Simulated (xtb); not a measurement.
**GeSiH5ClO (SMILES Cl[SiH2][O][GeH3]) at 6 levels**

We compute a comparison of 6 runs (GFN2-xTB) of GeSiH5ClO. 

Program for the calculation: xtb 6.7.1 later snapshot.

### Step 1. The structure to begin with

GeSiH5ClO has 9 atoms, charge 0, and is taken as a singlet. SMILES: `Cl[SiH2][O][GeH3]`. The shape comes from GFN2-xTB, which is rough for such elements, and wasn't checked as a minimum. This is one conformer, not always the lowest.

Bond lengths: Cl1–Si2 2.005 Å, Si2–O3 1.617 Å, O3–Ge4 1.744 Å, Si2–H5 1.455 Å, Si2–H6 1.457 Å, Ge4–H7 1.495 Å, Ge4–H8 1.498 Å, Ge4–H9 1.499 Å. Some angles: Cl1–Si2–O3 109.4°, Si2–O3–Ge4 148.3°, Cl1–Si2–H5 109.9°, Cl1–Si2–H6 108.5°, O3–Si2–H5 104.5°, O3–Si2–H6 108.4°, O3–Ge4–H7 102.9°, O3–Ge4–H8 107.8°, O3–Ge4–H9 105.5°, H5–Si2–H6 116.0°.

### Step 2. The energy at GFN2-xTB (ALPB acetone) (run 1)

Contents of .CHRG:

```
0
```

Contents of .UHF:

```
0
```

Contents of input.xyz:

```xyz
9
ClGeH5OSi
Cl    -2.591920     0.040530    -0.047930
Si    -0.999070     1.225890     0.229300
O      0.349260     0.400280    -0.108020
Ge     1.155330    -1.142350    -0.220030
H     -1.015140     2.310290    -0.739990
H     -0.956800     1.622610     1.630660
H      2.110300    -0.938950    -1.352480
H      0.113800    -2.183200    -0.493440
H      1.834240    -1.335110     1.101920
```

Command:

```sh
xtb input.xyz --alpb acetone --gfn 2 > xtb.out 2> xtb.err
```

The log of the run:

```text
* xtb version 6.7.1
[...]
      * Solvation model:               ALPB
        Solvent                        acetone
[...]
        Solvent mass                       5.8080E+01 g/mol
[...]
          :  # basis functions                  39          :
[...]
          :  # electrons                        26          :
[...]
          :  Hamiltonian                  GFN2-xTB          :
[...]
          :  net charge                          0          :
          :  unpaired electrons                  0          :
[...]
   *** convergence criteria satisfied after 16 iterations ***
[...]
         ::                     SUMMARY                     ::
         :::::::::::::::::::::::::::::::::::::::::::::::::::::
         :: total energy             -14.948164758970 Eh    ::
         :: w/o Gsasa/hb/shift       -14.942237622741 Eh    ::
         :: gradient norm              0.005967080205 Eh/a0 ::
         :: HOMO-LUMO gap              6.172497858716 eV    ::
         ::.................................................::
         :: SCC energy               -15.014004650936 Eh    ::
         :: -> isotropic ES            0.041495872371 Eh    ::
         :: -> anisotropic ES         -0.002299859857 Eh    ::
         :: -> anisotropic XC         -0.000941850626 Eh    ::
         :: -> dispersion             -0.006039329441 Eh    ::
         :: -> Gsolv                  -0.006918770315 Eh    ::
         ::    -> Gelec               -0.000991634087 Eh    ::
         ::    -> Gsasa               -0.011677691354 Eh    ::
         ::    -> Ghb                 -0.000173586138 Eh    ::
         ::    -> Gshift               0.005924141264 Eh    ::
[...]
        13        2.0000           -0.4268101             -11.6141 (HOMO)
        14                         -0.1999750              -5.4416 (LUMO)
[...]
     #   Z          covCN         q      C6AA      α(0)
     1  17          0.805    -0.256   107.164    15.836
     2  14          3.484     0.558    99.791    19.369
     3   8          1.551    -0.431    21.530     6.260
     4  32          3.665     0.212   167.625    23.254
     5   1          0.921    -0.058     4.284     3.237
     6   1          0.920    -0.059     4.316     3.249
     7   1          0.939     0.015     2.813     2.622
     8   1          0.938     0.008     2.912     2.668
     9   1          0.938     0.010     2.894     2.660
[...]
     #   Z sym  total        # sym  WBO       # sym  WBO       # sym  WBO
 ---------------------------------------------------------------------------
     1  17      1.201 --     2      1.085
     2  14      4.019 --     3      1.119     1      1.085     6      0.884
                             5      0.883
     3   8      2.357 --     2      1.119     4      1.039
     4  32      3.571 --     3      1.039     7      0.832     8      0.831
                             9      0.830
     5   1      0.997 --     2      0.883
     6   1      0.997 --     2      0.884
     7   1      1.000 --     4      0.832
     8   1      1.000 --     4      0.831
     9   1      1.000 --     4      0.830
 ---------------------------------------------------------------------------
[...]
molecular dipole:
                 x           y           z       tot (Debye)
 q only:        0.688      -0.027       0.139
   full:        0.710       0.037       0.141       1.841
molecular quadrupole (traceless):
[...]
          | TOTAL ENERGY              -14.948164758970 Eh   |
          | GRADIENT NORM               0.005967080205 Eh/α |
          | HOMO-LUMO GAP               6.172497858716 eV   |
           -------------------------------------------------
[...]
```

Standard error:

```text
normal termination of xtb
```

Run time: 0.03 s. Hardware: 1 thread of Arm Neoverse V1, shared host.

### Step 3. A single-point energy at GFN2-xTB (ALPB ether) (run 2)

.CHRG is that of step 2.

.UHF is that of step 2.

Contents of geom.xyz:

```xyz
9

Cl    -2.59192     0.04053    -0.04793
Si    -0.99907     1.22589     0.22930
O      0.34926     0.40028    -0.10802
Ge     1.15533    -1.14235    -0.22003
H     -1.01514     2.31029    -0.73999
H     -0.95680     1.62261     1.63066
H      2.11030    -0.93895    -1.35248
H      0.11380    -2.18320    -0.49344
H      1.83424    -1.33511     1.10192
```

Command:

```sh
xtb geom.xyz --alpb ether --gfn 2 > geom.out 2> xtb.err
```

The log of the run (excerpt; [...] marks lines left out):

```text
* xtb version 6.7.1
[...]
      * Solvation model:               ALPB
        Solvent                        ether
[...]
        Solvent mass                       7.4120E+01 g/mol
[...]
          :  # basis functions                  39          :
[...]
          :  # electrons                        26          :
[...]
          :  Hamiltonian                  GFN2-xTB          :
[...]
          :  net charge                          0          :
          :  unpaired electrons                  0          :
[...]
   *** convergence criteria satisfied after 16 iterations ***
[...]
         ::                     SUMMARY                     ::
         :::::::::::::::::::::::::::::::::::::::::::::::::::::
         :: total energy             -14.948359437382 Eh    ::
         :: w/o Gsasa/hb/shift       -14.942386487867 Eh    ::
         :: gradient norm              0.005697801029 Eh/a0 ::
         :: HOMO-LUMO gap              6.174388556604 eV    ::
         ::.................................................::
         :: SCC energy               -15.014199329349 Eh    ::
         :: -> isotropic ES            0.041686810183 Eh    ::
         :: -> anisotropic ES         -0.002282299897 Eh    ::
         :: -> anisotropic XC         -0.000962639700 Eh    ::
         :: -> dispersion             -0.006042689896 Eh    ::
         :: -> Gsolv                  -0.007102972814 Eh    ::
         ::    -> Gelec               -0.001130023299 Eh    ::
         ::    -> Gsasa               -0.010734924508 Eh    ::
         ::    -> Ghb                 -0.000191462585 Eh    ::
         ::    -> Gshift               0.004953437577 Eh    ::
[...]
        13        2.0000           -0.4251411             -11.5687 (HOMO)
        14                         -0.1982365              -5.3943 (LUMO)
[...]
molecular dipole:
                 x           y           z       tot (Debye)
 q only:        0.680      -0.020       0.138
   full:        0.707       0.040       0.140       1.835
molecular quadrupole (traceless):
[...]
          | TOTAL ENERGY              -14.948359437382 Eh   |
          | GRADIENT NORM               0.005697801029 Eh/α |
          | HOMO-LUMO GAP               6.174388556604 eV   |
           -------------------------------------------------
[...]
```

Standard error:

```text
normal termination of xtb
```

It took 0.03 s on 1 thread of Arm Neoverse V1, shared host.

Runs 3 to 4 aren't shown in full; the table further down has their settings and results.

### Step 4. The energy at GFN2-xTB (ALPB toluene) (run 5)

Contents of mol.xyz:

```xyz
9

Cl    -2.59192     0.04053    -0.04793
Si    -0.99907     1.22589     0.22930
O      0.34926     0.40028    -0.10802
Ge     1.15533    -1.14235    -0.22003
H     -1.01514     2.31029    -0.73999
H     -0.95680     1.62261     1.63066
H      2.11030    -0.93895    -1.35248
H      0.11380    -2.18320    -0.49344
H      1.83424    -1.33511     1.10192
```

Command:

```sh
xtb mol.xyz --alpb toluene --gfn2 --sp > run.log 2> xtb.err
```

The log of the run (excerpt; [...] marks lines left out):

```text
* xtb version 6.7.1
[...]
      * Solvation model:               ALPB
        Solvent                        toluene
[...]
        Solvent mass                       7.8110E+01 g/mol
[...]
          :  # basis functions                  39          :
[...]
          :  # electrons                        26          :
[...]
          :  Hamiltonian                  GFN2-xTB          :
[...]
          :  net charge                          0          :
          :  unpaired electrons                  0          :
[...]
   *** convergence criteria satisfied after 15 iterations ***
[...]
         ::                     SUMMARY                     ::
         :::::::::::::::::::::::::::::::::::::::::::::::::::::
         :: total energy             -14.946507117820 Eh    ::
         :: w/o Gsasa/hb/shift       -14.942354172549 Eh    ::
         :: gradient norm              0.005221146843 Eh/a0 ::
         :: HOMO-LUMO gap              6.154180393320 eV    ::
         ::.................................................::
         :: SCC energy               -15.012347009787 Eh    ::
         :: -> isotropic ES            0.041605432897 Eh    ::
         :: -> anisotropic ES         -0.002378782608 Eh    ::
         :: -> anisotropic XC         -0.001058466802 Eh    ::
         :: -> dispersion             -0.006023557765 Eh    ::
         :: -> Gsolv                  -0.005255797556 Eh    ::
         ::    -> Gelec               -0.001102852284 Eh    ::
         ::    -> Gsasa               -0.006361088410 Eh    ::
         ::    -> Ghb                  0.000000000000 Eh    ::
         ::    -> Gshift               0.002208143139 Eh    ::
[...]
        13        2.0000           -0.4255304             -11.5793 (HOMO)
        14                         -0.1993684              -5.4251 (LUMO)
[...]
molecular dipole:
                 x           y           z       tot (Debye)
 q only:        0.664       0.013       0.150
   full:        0.699       0.047       0.144       1.819
molecular quadrupole (traceless):
[...]
          | TOTAL ENERGY              -14.946507117820 Eh   |
          | GRADIENT NORM               0.005221146843 Eh/α |
          | HOMO-LUMO GAP               6.154180393320 eV   |
           -------------------------------------------------
[...]
```

Standard error:

```text
normal termination of xtb
```

It took 0.026 s on 1 thread of Arm Neoverse V1, shared host.

### Step 5. A single-point energy at GFN2-xTB (ALPB woctanol) (run 6)

Contents of xcontrol:

```
$chrg 0
$spin 0
$end
```

Contents of struc.xyz:

```xyz
9

Cl    -2.59192     0.04053    -0.04793
Si    -0.99907     1.22589     0.22930
O      0.34926     0.40028    -0.10802
Ge     1.15533    -1.14235    -0.22003
H     -1.01514     2.31029    -0.73999
H     -0.95680     1.62261     1.63066
H      2.11030    -0.93895    -1.35248
H      0.11380    -2.18320    -0.49344
H      1.83424    -1.33511     1.10192
```

Command:

```sh
xtb struc.xyz --input xcontrol --alpb woctanol --gfn 2 --scc > xtb.out 2> xtb.err
```

The log of the run (excerpt; [...] marks lines left out):

```text
* xtb version 6.7.1
[...]
      * Solvation model:               ALPB
        Solvent                        woctanol
[...]
        Solvent mass                       1.3023E+02 g/mol
[...]
          :  # basis functions                  39          :
[...]
          :  # electrons                        26          :
[...]
          :  Hamiltonian                  GFN2-xTB          :
[...]
          :  net charge                          0          :
          :  unpaired electrons                  0          :
[...]
   *** convergence criteria satisfied after 16 iterations ***
[...]
         ::                     SUMMARY                     ::
         :::::::::::::::::::::::::::::::::::::::::::::::::::::
         :: total energy             -14.947448098901 Eh    ::
         :: w/o Gsasa/hb/shift       -14.942608016180 Eh    ::
         :: gradient norm              0.007230623593 Eh/a0 ::
         :: HOMO-LUMO gap              6.176855937747 eV    ::
         ::.................................................::
         :: SCC energy               -15.013287990868 Eh    ::
         :: -> isotropic ES            0.042110978007 Eh    ::
         :: -> anisotropic ES         -0.002337158560 Eh    ::
         :: -> anisotropic XC         -0.000917110165 Eh    ::
         :: -> dispersion             -0.006031891388 Eh    ::
         :: -> Gsolv                  -0.006251195676 Eh    ::
         ::    -> Gelec               -0.001411112955 Eh    ::
         ::    -> Gsasa               -0.007095898540 Eh    ::
         ::    -> Ghb                 -0.000256289662 Eh    ::
         ::    -> Gshift               0.002512105481 Eh    ::
[...]
        13        2.0000           -0.4262503             -11.5989 (HOMO)
        14                         -0.1992550              -5.4220 (LUMO)
[...]
molecular dipole:
                 x           y           z       tot (Debye)
 q only:        0.710      -0.018       0.143
   full:        0.717       0.040       0.142       1.860
molecular quadrupole (traceless):
[...]
          | TOTAL ENERGY              -14.947448098901 Eh   |
          | GRADIENT NORM               0.007230623593 Eh/α |
          | HOMO-LUMO GAP               6.176855937747 eV   |
           -------------------------------------------------
[...]
```

Standard error:

```text
normal termination of xtb
```

Wall time 0.03 s (1 thread of Arm Neoverse V1, shared host).

### Step 6. Overview of the runs

| run | level | energy (Eh) | dipole moment (D) | HOMO energy (eV) | LUMO energy (eV) | wall time |
| --- | --- | --- | --- | --- | --- | --- |
| 1 | GFN2-xTB (ALPB acetone) | -14.948165 | 1.84 | -11.61 | -5.44 | 0.03 s |
| 2 | GFN2-xTB (ALPB ether) | -14.948359 | 1.83 | -11.57 | -5.39 | 0.03 s |
| 3 | GFN2-xTB (ALPB methanol) | -14.947358 | 1.89 | -11.65 | -5.47 | 0.03 s |
| 4 | GFN2-xTB (ALPB octanol) | -14.946929 | 1.85 | -11.64 | -5.47 | 0.026 s |
| 5 | GFN2-xTB (ALPB toluene) | -14.946507 | 1.82 | -11.58 | -5.43 | 0.026 s |
| 6 | GFN2-xTB (ALPB woctanol) | -14.947448 | 1.86 | -11.60 | -5.42 | 0.03 s |

### Step 7. Outcome

| quantity | value |
| --- | --- |
| run 6: total energy | -14.94745 Eh |
| run 6: dipole moment | 1.86 D |
| run 6: HOMO energy | -11.60 eV |
| run 6: LUMO energy | -5.42 eV |
| run 6: HOMO–LUMO gap | 6.18 eV |
| run 6: dispersion energy | -15.84 kJ/mol |
| run 6: solvent term in the energy | -16.4 kJ/mol |
| run 6: mean polarisability (D4 model) | 79.1 bohr³ |

**Reading.** Over the runs the total energy spans 0.050 eV. All runs together took 0.17 s, the longest 0.03 s.
